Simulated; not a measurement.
# HfGeS: one candidate structure, part 2 of 4

Where does HfGeS go from the start given, KZnP type (P6_3/mmc, No. 194)?

DFT PBE, scalar-relativistic, plane waves, PAW.

### 3 Coarse relaxation

Contents of input.yaml:

```yaml
crystal:
  lattice:
    - [3.6699699997, 0.0, 0.0]
    - [-1.8349849999, 3.1782872509, 0.0]
    - [0.0, 0.0, 9.0986579874]
  atoms:
    - { symbol: Hf, position: [0.0, 0.0, 0.0] }
    - { symbol: Hf, position: [0.0, 0.0, 0.5] }
    - { symbol: Ge, position: [0.3333333333, 0.6666666667, 0.75] }
    - { symbol: Ge, position: [0.6666666667, 0.3333333333, 0.25] }
    - { symbol: S, position: [0.3333333333, 0.6666666667, 0.25] }
    - { symbol: S, position: [0.6666666667, 0.3333333333, 0.75] }
basis:
  ecutwfc: 420
kpoints:
  mp_grid: { grid: [6, 6, 2] }
hamiltonian:
  xc: pbe
scf:
  occupations: { method: gaussian, width: 0.1 }
  lower_state_search: "off"
output:
  forces: true
  stress: true
  eigenvalues: true
relax:
  adjacent_minimum: "off"
  f_tol: 0.04
  max_steps: 70
  cell: { stress_tol: 0.4 }
```

The run is started by

```console
> dft run input.yaml --threads 1 --pin off --max-ram 2560MiB --backend cpu --events-out ev --progress --plain --runs-dir out
```

The program printed:

```text
Warning: RAYON_NUM_THREADS=1 ignored (pool sized by the plan → 1); use --threads N
Engine: dft, aarch64-unknown-linux-gnu
Pseudopotentials: kind: paw
Pseudopotential: Hf, paw, valence charge 26, recommended cutoff 420 eV (normal), Hf.paw
Pseudopotential: Ge, paw, valence charge 14, recommended cutoff 420 eV (normal), Ge.paw
Pseudopotential: S, paw, valence charge 6, recommended cutoff 420 eV (normal), S.paw
Functional definition: PBE
  parameter kappa = 0.804
  parameter beta = 0.06672455060314922
  exchange = pbe_x(kappa = kappa, mu = beta*pi^2/3)
  correlation = pbe_c(beta = beta)
Crystal: 6 atoms, lattice volume = 106.129 Å³
Basis set: ecut = 420 eV, 2095 PW (Γ), exchange–correlation on 50×50×128 points (8 copies of the dense FFT grid, shifted against one another)
Bands: 56, of which v1, the nominal top of the filled ones, is band 46 counted from 1 (45 counted from 0)
Symmetry: 24 space group operations
Space group: P63/mmc (ITA 194), of the structure as read, at distance tolerance 4.7e-5 Å
k-points: 14 of 72
Non-local potential: Hf, projectors of the file, l = 0: 3, l = 1: 2, l = 2: 2, l = 3: 3
Non-local potential: Ge, projectors of the file, l = 0: 2, l = 1: 2, l = 2: 3, l = 3: 1
Non-local potential: S, projectors of the file, l = 0: 2, l = 1: 2, l = 2: 2
PAW form: soft (Blöchl's): semilocal exchange-correlation on the pseudo side does not see the compensation charge
PAW one-centre angular grid: Hf, 590 points (default); XC on 64 Gauss nodes
PAW one-centre angular grid: Ge, 590 points (default); XC on 64 Gauss nodes
PAW one-centre angular grid: S, 110 points (default); XC on 64 Gauss nodes
Initial density: superposition of atomic densities (neutral atoms: chi_scale 0, normalization atom), corrected by the library's trained network
Initial wavefunctions: pseudopotential atomic-orbital guess
Functional: x = pbe(κ = 0.804, μ = 0.2195149727645171), c = pbe(β = 0.06672455060314922)
SCF iter   1: F=—  HF=-41830.215205 eV  |F-HF|=—  |Δ(HF+E_count)|=         —  Δρ=6.43e-3  dr2=4.53e-2  ethr=1.77e-3  ⟨swp⟩=5.3  Hψ=2667  notcnv=0
preconditioner: auto → Kerker (q_TF=auto, 2.664 Å⁻¹)  [metal: Δε(μ)=0.026 eV  Ē_g=18.282 eV  σ=0.100 eV  W_gap=0.15  n_scr=36 (ndim 8)  ℏωp=33.8 eV  f_vac=0.000  D(μ)=5.50/eV (n_scr^D=50)]
SCF iter   2: F=—  HF=-41830.206884 eV  |F-HF|=—  |Δ(HF+E_count)|=   8.32e-3  Δρ=3.51e-3  dr2=1.07e-2  ethr=4.92e-5  ⟨swp⟩=1.9  Hψ=1033  notcnv=0
SCF iter   3: F=—  HF=-41830.207328 eV  |F-HF|=—  |Δ(HF+E_count)|=   4.44e-4  Δρ=8.58e-4  dr2=5.62e-4  ethr=1.16e-5  ⟨swp⟩=2.0  Hψ=1127  notcnv=0
SCF iter   4: F=—  HF=-41830.207089 eV  |F-HF|=—  |Δ(HF+E_count)|=   2.39e-4  Δρ=4.87e-4  dr2=2.48e-4  ethr=6.11e-7  ⟨swp⟩=2.1  Hψ=1399  notcnv=0
SCF iter   5: F=—  HF=-41830.207079 eV  |F-HF|=—  |Δ(HF+E_count)|=   9.54e-6  Δρ=1.67e-4  dr2=2.97e-5  ethr=2.70e-7  ⟨swp⟩=2.0  Hψ=1114  notcnv=0
SCF iter   6: F=—  HF=-41830.207254 eV  |F-HF|=—  |Δ(HF+E_count)|=   1.75e-4  Δρ=5.42e-5  dr2=3.30e-6  ethr=3.23e-8  ⟨swp⟩=2.0  Hψ=1379  notcnv=0
SCF iter   7: F=—  HF=-41830.207254 eV  |F-HF|=—  |Δ(HF+E_count)|=   2.12e-7  Δρ=2.01e-5  dr2=4.50e-7  ethr=3.58e-9  ⟨swp⟩=2.0  Hψ=1280  notcnv=0
SCF iter   8: F=-41830.207253 eV  HF=-41830.207253 eV  |F-HF|=2.40e-8  |Δ(HF+E_count)|=   5.44e-7  Δρ=6.51e-6  dr2=3.01e-8  ethr=1.09e-10  ⟨swp⟩=8.3  Hψ=3179  notcnv=0
SCF 1 converged in 8 iterations: F = -41830.207253 eV  dr2 = 3.01e-8
relax step   1: F+E_penalty+E_count = -41830.20725315 eV  Δ(F+E_penalty+E_count) = +0.000e0 eV  max|allowed force component| = 7.957e-16 eV/Å  Δτ_max = 0.0000 Å  P = +22.507 GPa  Ω = 106.129 Å³  (8 SCF iters, dr2 threshold 1.00e-7 eV, accepted)
Crystal: 6 atoms, lattice volume = 113.537 Å³
Basis set: ecut = 420 eV, 2237 PW (Γ), exchange–correlation on 50×50×128 points (8 copies of the dense FFT grid, shifted against one another)
Initial density: handed on by an earlier stage of this run
Initial wavefunctions: those handed on with the density
iter 1 solved again at ethr=4.14e-4 eV; its pass at ethr=3.10e-3 eV (dr2=3.81e-1 eV) is discarded
SCF iter   1: F=—  HF=-41832.357041 eV  |F-HF|=—  |Δ(HF+E_count)|=         —  Δρ=1.06e-2  dr2=3.83e-1  ethr=4.14e-4  ⟨swp⟩=1.9  Hψ=3840  notcnv=0
preconditioner: auto → Kerker (q_TF=auto, 2.634 Å⁻¹)  [metal: Δε(μ)=0.023 eV  Ē_g=18.159 eV  σ=0.100 eV  W_gap=0.13  n_scr=36 (ndim 8)  ℏωp=32.7 eV  f_vac=0.000  D(μ)=7.77/eV (n_scr^D=80)]
SCF iter   2: F=—  HF=-41832.313054 eV  |F-HF|=—  |Δ(HF+E_count)|=   4.40e-2  Δρ=6.46e-3  dr2=1.44e-1  ethr=4.14e-4  ⟨swp⟩=1.6  Hψ=797  notcnv=0
SCF iter   3: F=—  HF=-41832.286549 eV  |F-HF|=—  |Δ(HF+E_count)|=   2.65e-2  Δρ=1.25e-3  dr2=2.49e-3  ethr=1.57e-4  ⟨swp⟩=2.0  Hψ=977  notcnv=0
SCF iter   4: F=—  HF=-41832.285441 eV  |F-HF|=—  |Δ(HF+E_count)|=   1.11e-3  Δρ=6.01e-4  dr2=4.39e-4  ethr=2.70e-6  ⟨swp⟩=2.7  Hψ=1485  notcnv=0
SCF iter   5: F=—  HF=-41832.285471 eV  |F-HF|=—  |Δ(HF+E_count)|=   3.05e-5  Δρ=1.31e-4  dr2=1.47e-5  ethr=4.78e-7  ⟨swp⟩=2.0  Hψ=1339  notcnv=0
SCF iter   6: F=—  HF=-41832.285448 eV  |F-HF|=—  |Δ(HF+E_count)|=   2.33e-5  Δρ=1.05e-4  dr2=1.29e-5  ethr=1.59e-8  ⟨swp⟩=3.0  Hψ=1650  notcnv=0
SCF iter   7: F=—  HF=-41832.285435 eV  |F-HF|=—  |Δ(HF+E_count)|=   1.34e-5  Δρ=3.85e-5  dr2=2.16e-6  ethr=1.40e-8  ⟨swp⟩=2.0  Hψ=1424  notcnv=0
SCF iter   8: F=—  HF=-41832.285433 eV  |F-HF|=—  |Δ(HF+E_count)|=   1.99e-6  Δρ=1.37e-5  dr2=2.72e-7  ethr=6.52e-10  ⟨swp⟩=7.4  Hψ=4064  notcnv=0
SCF iter   9: F=-41832.285432 eV  HF=-41832.285432 eV  |F-HF|=8.51e-10  |Δ(HF+E_count)|=   4.02e-7  Δρ=2.48e-6  dr2=8.09e-9  ethr=2.96e-10  ⟨swp⟩=4.3  Hψ=2788  notcnv=0
SCF 2 converged in 9 iterations: F = -41832.285432 eV  dr2 = 8.09e-9
relax step   2: F+E_penalty+E_count = -41832.28543240 eV  Δ(F+E_penalty+E_count) = -2.078e0 eV  max|allowed force component| = 1.480e-16 eV/Å  Δτ_max = 0.0000 Å  P = +9.294 GPa  Ω = 113.537 Å³  energy of the carried Pulay correction = -2.052e-3 eV  (9 SCF iters, dr2 threshold 6.00e-7 eV, accepted)
Crystal: 6 atoms, lattice volume = 115.120 Å³
Basis set: ecut = 420 eV, 2273 PW (Γ), exchange–correlation on 50×50×128 points (8 copies of the dense FFT grid, shifted against one another)
iter 1 solved again at ethr=1.28e-4 eV; its pass at ethr=3.10e-3 eV (dr2=1.18e-1 eV) is discarded
SCF iter   1: F=—  HF=-41833.611817 eV  |F-HF|=—  |Δ(HF+E_count)|=         —  Δρ=6.40e-3  dr2=1.18e-1  ethr=1.28e-4  ⟨swp⟩=2.0  Hψ=4301  notcnv=0
preconditioner: auto → Kerker (q_TF=auto, 2.628 Å⁻¹)  [metal: Δε(μ)=0.013 eV  Ē_g=18.040 eV  σ=0.100 eV  W_gap=0.08  n_scr=36 (ndim 8)  ℏωp=32.5 eV  f_vac=0.000  D(μ)=5.18/eV (n_scr^D=36)]
SCF iter   2: F=—  HF=-41833.597407 eV  |F-HF|=—  |Δ(HF+E_count)|=   1.44e-2  Δρ=4.21e-3  dr2=5.36e-2  ethr=1.28e-4  ⟨swp⟩=1.3  Hψ=790  notcnv=0
SCF iter   3: F=—  HF=-41833.587663 eV  |F-HF|=—  |Δ(HF+E_count)|=   9.74e-3  Δρ=6.92e-4  dr2=6.08e-4  ethr=5.83e-5  ⟨swp⟩=2.1  Hψ=997  notcnv=0
SCF iter   4: F=—  HF=-41833.587482 eV  |F-HF|=—  |Δ(HF+E_count)|=   1.81e-4  Δρ=6.50e-4  dr2=6.26e-4  ethr=6.61e-7  ⟨swp⟩=3.0  Hψ=1529  notcnv=0
SCF iter   5: F=—  HF=-41833.587426 eV  |F-HF|=—  |Δ(HF+E_count)|=   5.61e-5  Δρ=2.45e-4  dr2=1.42e-4  ethr=6.61e-7  ⟨swp⟩=2.0  Hψ=1403  notcnv=0
SCF iter   6: F=—  HF=-41833.587232 eV  |F-HF|=—  |Δ(HF+E_count)|=   1.94e-4  Δρ=8.28e-5  dr2=1.79e-5  ethr=1.55e-7  ⟨swp⟩=2.1  Hψ=1336  notcnv=0
SCF iter   7: F=—  HF=-41833.587231 eV  |F-HF|=—  |Δ(HF+E_count)|=   1.12e-6  Δρ=3.62e-5  dr2=1.68e-6  ethr=1.95e-8  ⟨swp⟩=2.0  Hψ=1421  notcnv=0
SCF iter   8: F=-41833.587230 eV  HF=-41833.587230 eV  |F-HF|=9.59e-8  |Δ(HF+E_count)|=   1.01e-6  Δρ=9.60e-6  dr2=8.93e-8  ethr=6.52e-10  ⟨swp⟩=8.2  Hψ=4186  notcnv=0
SCF 3 converged in 8 iterations: F = -41833.587230 eV  dr2 = 8.93e-8
relax step   3: F+E_penalty+E_count = -41833.58723003 eV  Δ(F+E_penalty+E_count) = -1.302e0 eV  max|allowed force component| = 1.912e-16 eV/Å  Δτ_max = 0.0000 Å  P = +3.959 GPa  Ω = 115.120 Å³  energy of the carried Pulay correction = -2.570e-3 eV  (8 SCF iters, dr2 threshold 6.00e-7 eV, accepted)
[... from here on, the SCF cycles and remarks between the steps are left out ...]
relax step   4: F+E_penalty+E_count = -41834.53605676 eV  Δ(F+E_penalty+E_count) = -9.488e-1 eV  max|allowed force component| = 1.850e-16 eV/Å  Δτ_max = 0.0000 Å  P = +1.136 GPa  Ω = 114.081 Å³  energy of the carried Pulay correction = -2.410e-3 eV  (7 SCF iters, dr2 threshold 6.00e-7 eV, accepted)
relax step   5: F+E_penalty+E_count = -41835.31649287 eV  Δ(F+E_penalty+E_count) = -7.804e-1 eV  max|allowed force component| = 2.467e-16 eV/Å  Δτ_max = 0.0000 Å  P = +0.634 GPa  Ω = 111.275 Å³  energy of the carried Pulay correction = -1.781e-3 eV  (7 SCF iters, dr2 threshold 6.00e-7 eV, accepted)
relax step   6: F+E_penalty+E_count = -41835.90663550 eV  Δ(F+E_penalty+E_count) = -5.901e-1 eV  max|allowed force component| = 5.428e-16 eV/Å  Δτ_max = 0.0000 Å  P = +1.539 GPa  Ω = 108.007 Å³  energy of the carried Pulay correction = -1.006e-3 eV  (7 SCF iters, dr2 threshold 6.00e-7 eV, accepted)
relax step   7: F+E_penalty+E_count = -41836.28958503 eV  Δ(F+E_penalty+E_count) = -3.829e-1 eV  max|allowed force component| = 2.714e-16 eV/Å  Δτ_max = 0.0000 Å  P = +3.050 GPa  Ω = 105.154 Å³  energy of the carried Pulay correction = -3.227e-4 eV  (8 SCF iters, dr2 threshold 6.00e-7 eV, accepted)
relax step   8: F+E_penalty+E_count = -41836.41655409 eV  Δ(F+E_penalty+E_count) = -1.270e-1 eV  max|allowed force component| = 3.022e-16 eV/Å  Δτ_max = 0.0000 Å  P = +2.478 GPa  Ω = 105.119 Å³  energy of the carried Pulay correction = -3.575e-4 eV  (8 SCF iters, dr2 threshold 6.00e-7 eV, accepted)
relax step   9: F+E_penalty+E_count = -41836.46082991 eV  Δ(F+E_penalty+E_count) = -4.428e-2 eV  max|allowed force component| = 3.577e-16 eV/Å  Δτ_max = 0.0000 Å  P = +2.507 GPa  Ω = 104.486 Å³  energy of the carried Pulay correction = -2.338e-4 eV  (7 SCF iters, dr2 threshold 6.00e-7 eV, accepted)
relax step  10: F+E_penalty+E_count = -41836.47616085 eV  Δ(F+E_penalty+E_count) = -1.533e-2 eV  max|allowed force component| = 3.824e-16 eV/Å  Δτ_max = 0.0000 Å  P = +0.650 GPa  Ω = 106.123 Å³  energy of the carried Pulay correction = -6.830e-4 eV  (6 SCF iters, dr2 threshold 6.00e-7 eV, accepted)
relax step  11: F+E_penalty+E_count = -41836.47719240 eV  Δ(F+E_penalty+E_count) = -1.032e-3 eV  max|allowed force component| = 2.961e-16 eV/Å  Δτ_max = 0.0000 Å  P = -0.026 GPa  Ω = 106.677 Å³  energy of the carried Pulay correction = -8.378e-4 eV  (5 SCF iters, dr2 threshold 6.00e-7 eV, accepted)
relax step  12: F+E_penalty+E_count = -41836.63322611 eV  Δ(F+E_penalty+E_count) = -1.560e-1 eV  max|allowed force component| = 2.097e-16 eV/Å  Δτ_max = 0.0000 Å  P = +2.159 GPa  Ω = 106.677 Å³  stress off target by 3.16e0 GPa  SCF on the basis re-selected at this cell (its energy is not comparable with the rows above)  (8 SCF iters)
relax step  13: F+E_penalty+E_count = -41836.65763540 eV  Δ(F+E_penalty+E_count) = -2.441e-2 eV  max|allowed force component| = 2.282e-16 eV/Å  Δτ_max = 0.0000 Å  P = +0.610 GPa  Ω = 108.300 Å³  energy of the carried Pulay correction = -3.682e-4 eV  (6 SCF iters, dr2 threshold 6.00e-7 eV, accepted)
relax step  14: F+E_penalty+E_count = -41836.65919722 eV  Δ(F+E_penalty+E_count) = -1.562e-3 eV  max|allowed force component| = 2.128e-16 eV/Å  Δτ_max = 0.0000 Å  P = -0.034 GPa  Ω = 109.033 Å³  energy of the carried Pulay correction = -5.499e-4 eV  (5 SCF iters, dr2 threshold 6.00e-7 eV, accepted)
iter 1 solved again at ethr=1.92e-8 eV; its pass at ethr=3.10e-3 eV (dr2=1.76e-5 eV) is discarded
SCF iter   1: F=—  HF=-41836.658399 eV  |F-HF|=—  |Δ(HF+E_count)|=         —  Δρ=5.92e-4  dr2=8.35e-6  ethr=1.92e-8  ⟨swp⟩=3.1  Hψ=4697  notcnv=0
preconditioner: auto → Kerker (q_TF=auto, 2.652 Å⁻¹)  [metal: Δε(μ)=0.057 eV  Ē_g=17.936 eV  σ=0.100 eV  W_gap=0.31  n_scr=34 (ndim 8)  ℏωp=33.4 eV  f_vac=0.000  D(μ)=5.07/eV (n_scr^D=40)]
SCF iter   2: F=—  HF=-41836.659344 eV  |F-HF|=—  |Δ(HF+E_count)|=   9.45e-4  Δρ=3.01e-4  dr2=2.30e-6  ethr=9.08e-9  ⟨swp⟩=2.4  Hψ=1125  notcnv=0
SCF iter   3: F=—  HF=-41836.659697 eV  |F-HF|=—  |Δ(HF+E_count)|=   3.53e-4  Δρ=5.26e-5  dr2=1.32e-7  ethr=2.50e-9  ⟨swp⟩=2.1  Hψ=1175  notcnv=0
SCF iter   4: F=—  HF=-41836.659708 eV  |F-HF|=—  |Δ(HF+E_count)|=   1.08e-5  Δρ=3.52e-6  dr2=1.17e-8  ethr=1.43e-10  ⟨swp⟩=2.3  Hψ=1417  notcnv=0
SCF iter   5: F=—  HF=-41836.659708 eV  |F-HF|=—  |Δ(HF+E_count)|=   2.14e-9  Δρ=2.53e-6  dr2=5.95e-9  ethr=4.17e-12  ⟨swp⟩=4.2  Hψ=2753  notcnv=0
SCF iter   6: F=-41836.659708 eV  HF=-41836.659708 eV  |F-HF|=1.16e-10  |Δ(HF+E_count)|=   7.68e-9  Δρ=5.34e-7  dr2=3.89e-10  ethr=4.17e-12  ⟨swp⟩=4.0  Hψ=2363  notcnv=0
SCF 15 converged in 6 iterations: F = -41836.659708 eV  dr2 = 3.89e-10
relax step  15: F+E_penalty+E_count = -41836.65970768 eV  Δ(F+E_penalty+E_count) = -5.105e-4 eV  max|allowed force component| = 2.282e-16 eV/Å  Δτ_max = 0.0000 Å  P = -0.041 GPa  Ω = 109.033 Å³  stress off target by 1.94e-1 GPa  SCF on the basis re-selected at this cell (its energy is not comparable with the rows above)  (6 SCF iters)
basis re-selected at this cell: Δ(F+E_penalty+E_count) = -5.105e-4 eV, ΔP = -0.007 GPa vs the last step (what re-selecting the basis moved, of the pressure what is left beyond the Pulay correction that the steps carried, after the strain that the cell walked since its last selection, with what the two solves' SCF thresholds leave and, on support functions, any second-order correction that the steps lacked; it is no measure of the basis error at this ecutwfc). This SCF's stress stands 1.94e-1 GPa from its target on what of the cell is left free (relax.cell.stress_tol is 4.00e-1 GPa) and its largest allowed force component is 2.28e-16 eV/Å (relax.f_tol is 4.00e-2 eV/Å): within both
SCF converged after 6 iterations
Free energy (F): -41836.659708 eV
Harris-Foulkes:  -41836.659708 eV  (|F-HF|=1.16e-10)
Internal energy: -41836.634364 eV  (E = F + TS)
E sigma→0 (E₀):  -41836.647036 eV
Entropy (-TS):   -0.025343 eV (-4.224 meV/atom)
Fermi energy:    15.246862 eV
--- Per-component energies (eV) ---
  E_band       = -224.821390
  E_kinetic    = 1279.698377
  E_local      = -16034.896687  (includes V_loc(G=0)·N_el)
  E_nonlocal   = -1599.164579
  E_hartree    = 7368.500580
  E_xc         = -945.117957
  E_vxc        = -836.410359  (∫ρ·V_xc dr)
  E_paw        = -19086.090264  (= ΣΔE_a)
  E_vpaw       = 2228.949617  (= ΣTr[D̂ρ^β])
  E_aug_tail   = 0.000632  (compensation charges beyond the density's cutoff)
  E_ewald      = -12819.564467
  E_smearing   = -0.025343  (= −TS)
  E_closure    = 0.000000  (closes the sum)
  Σ components = -41836.659708   (vs F -41836.659708, Δ=0.00e0)
--- Forces (eV/Å), atoms counted from 1 ---
  atom   1  Hf    -0.00000000     0.00000000    -0.00000000
  atom   2  Hf    -0.00000000     0.00000000     0.00000000
  atom   3  Ge     0.00000000     0.00000000     0.00000000
  atom   4  Ge    -0.00000000    -0.00000000     0.00000000
  atom   5  S      0.00000000     0.00000000     0.00000000
  atom   6  S     -0.00000000    -0.00000000     0.00000000
  max |Σ_I F_I| component: 3.70e-17 eV/Å
--- Stress (GPa, compression-positive) ---
        0.035929      -0.000000       0.000000
       -0.000000       0.035929       0.000000
        0.000000       0.000000      -0.194359
  P = ⅓ Tr σ = -0.0408 GPa (-0.408 kbar)
--- Band table (eV; the first three rows and the last of 14) ---
  k-point 0: bands = ["-47.5208", "-47.4989", "-16.3272", "-16.1930", "-16.1930", "-16.1416", "-16.1416", "-15.8730", "-9.1245", "-9.1245", "-9.1210", "-9.1210", "-9.0951", "-9.0951", "-9.0875", "-9.0875", "-9.0856", "-9.0821", "0.0498", "1.2533", "2.4843", "2.4843", "2.4889", "2.4970", "2.4983", "2.4983", "2.5011", "2.5017", "2.5017", "2.5021", "2.5110", "2.5291", "2.5291", "2.5418", "7.9441", "8.4624", "8.9410", "9.4521", "9.4521", "10.9820", "10.9820", "12.3836", "12.6755", "12.6755", "13.3381", "15.0043", "15.0043", "15.2130", "15.2130", "16.8331", "18.1001", "18.1001", "18.1738", "18.6317", "18.7719", "18.7719"]
  k-point 1: bands = ["-47.5099", "-47.5099", "-16.1674", "-16.1674", "-16.1674", "-16.1674", "-16.1045", "-16.1045", "-9.1227", "-9.1227", "-9.1227", "-9.1227", "-9.0913", "-9.0913", "-9.0913", "-9.0913", "-9.0837", "-9.0837", "0.5926", "0.5926", "2.4873", "2.4873", "2.4932", "2.4932", "2.4932", "2.4932", "2.5016", "2.5016", "2.5130", "2.5130", "2.5130", "2.5130", "2.5216", "2.5216", "8.0946", "8.0946", "10.0782", "10.0782", "10.0782", "10.0782", "10.9171", "10.9171", "13.5153", "13.5153", "13.5153", "13.5153", "15.7600", "15.7600", "16.0521", "16.0521", "17.1906", "17.1906", "17.1906", "17.1906", "19.7662", "19.7662"]
  k-point 2: bands = ["-47.5208", "-47.4988", "-16.3259", "-16.1983", "-16.1941", "-16.1453", "-16.1426", "-15.8728", "-9.1245", "-9.1235", "-9.1222", "-9.1206", "-9.0944", "-9.0939", "-9.0891", "-9.0879", "-9.0846", "-9.0815", "0.2437", "1.2967", "2.4843", "2.4853", "2.4899", "2.4973", "2.4977", "2.4984", "2.5000", "2.5014", "2.5015", "2.5019", "2.5080", "2.5285", "2.5290", "2.5424", "7.2015", "7.9262", "8.2399", "9.4299", "10.3868", "10.7088", "11.5313", "11.8622", "12.8006", "13.5546", "13.9374", "15.1549", "15.2181", "15.2751", "15.4925", "17.3552", "17.7209", "18.0362", "18.4316", "18.8024", "19.0314", "19.5749"]
  k-point 13: bands = ["-47.5096", "-47.5096", "-16.1800", "-16.1800", "-16.1797", "-16.1797", "-16.1007", "-16.1007", "-9.1250", "-9.1250", "-9.1200", "-9.1200", "-9.0920", "-9.0920", "-9.0914", "-9.0914", "-9.0800", "-9.0800", "1.3121", "1.3121", "2.4885", "2.4885", "2.4941", "2.4941", "2.4975", "2.4975", "2.5060", "2.5060", "2.5109", "2.5109", "2.5125", "2.5125", "2.5237", "2.5237", "5.5683", "5.5683", "8.4804", "8.4804", "11.0906", "11.0906", "13.3549", "13.3549", "13.8907", "13.8907", "15.0318", "15.0318", "15.7073", "15.7073", "16.8354", "16.8354", "17.3916", "17.3916", "17.9347", "17.9347", "18.8122", "18.8122"]
--- Relaxed structure (13 steps of the walk, 13 accepted, 2 SCFs on fresh bases) ---
  F+E_penalty+E_count = -41836.65970768 eV   max|allowed force component| = 2.282e-16 eV/Å   (the final SCF, on the basis selected at the relaxed cell)
  cell:  # Å, volume = 109.0325 Å³
    - [4.474431003489479, 3.5195260667062986e-11, 0.0]
    - [-2.2372155017752196, 3.8749709164849895, 0.0]
    - [0.0, 0.0, 6.288540798231449]
  atoms:
    - { symbol: Hf, position: [4.54169512293877e-35, 5.133867767517876e-35, 4.325050468701734e-35] }
    - { symbol: Hf, position: [-1.2984544422596596e-34, -5.975485434254177e-35, 0.5] }
    - { symbol: Ge, position: [0.3333333333333333, 0.6666666666666665, 0.7500000000000001] }
    - { symbol: Ge, position: [0.6666666666666667, 0.33333333333333326, 0.25] }
    - { symbol: S, position: [0.3333333333333333, 0.6666666666666665, 0.25] }
    - { symbol: S, position: [0.6666666666666667, 0.33333333333333326, 0.7500000000000001] }
```

It took 1.7 min on 1 thread of Arm Neoverse V1, shared host; peak memory 0.42 GiB.

Step by step:

```csv
step,energy from step 1 (eV/cell),largest force component (eV/Å),pressure (GPa),volume (Å³)
1,0.0000,0.0000,22.51,106.13
2,-2.0782,0.0000,9.29,113.54
3,-3.3800,0.0000,3.96,115.12
4,-4.3288,0.0000,1.14,114.08
5,-5.1092,0.0000,0.63,111.28
6,-5.6994,0.0000,1.54,108.01
7,-6.0823,0.0000,3.05,105.15
8,-6.2093,0.0000,2.48,105.12
9,-6.2536,0.0000,2.51,104.49
10,-6.2689,0.0000,0.65,106.12
11,-6.2699,0.0000,-0.03,106.68
12,-6.4260,0.0000,2.16,106.68
13,-6.4504,0.0000,0.61,108.30
14,-6.4519,0.0000,-0.03,109.03
15,-6.4525,0.0000,-0.04,109.03
```

Step 1 is the start. Steps 12, 15 each repeat the geometry before them on a plane-wave basis chosen anew, so the energy can jump there without any move.

|  | before | after | change |
| --- | --- | --- | --- |
| a (Å) | 3.670 | 4.474 | +21.9 % |
| b (Å) | 3.670 | 4.474 | +21.9 % |
| c (Å) | 9.099 | 6.289 | -30.9 % |
| volume (Å³/atom) | 17.69 | 18.17 | +2.7 % |
| shortest distance (Å) | 2.119 | 2.583 | +21.9 % |
| space group (0.01 Å) | P6_3/mmc | P6_3/mmc | same |

The run keeps the 24 symmetry operations of the start, so it could not have lowered the symmetry.

[end of part 2 of 4]
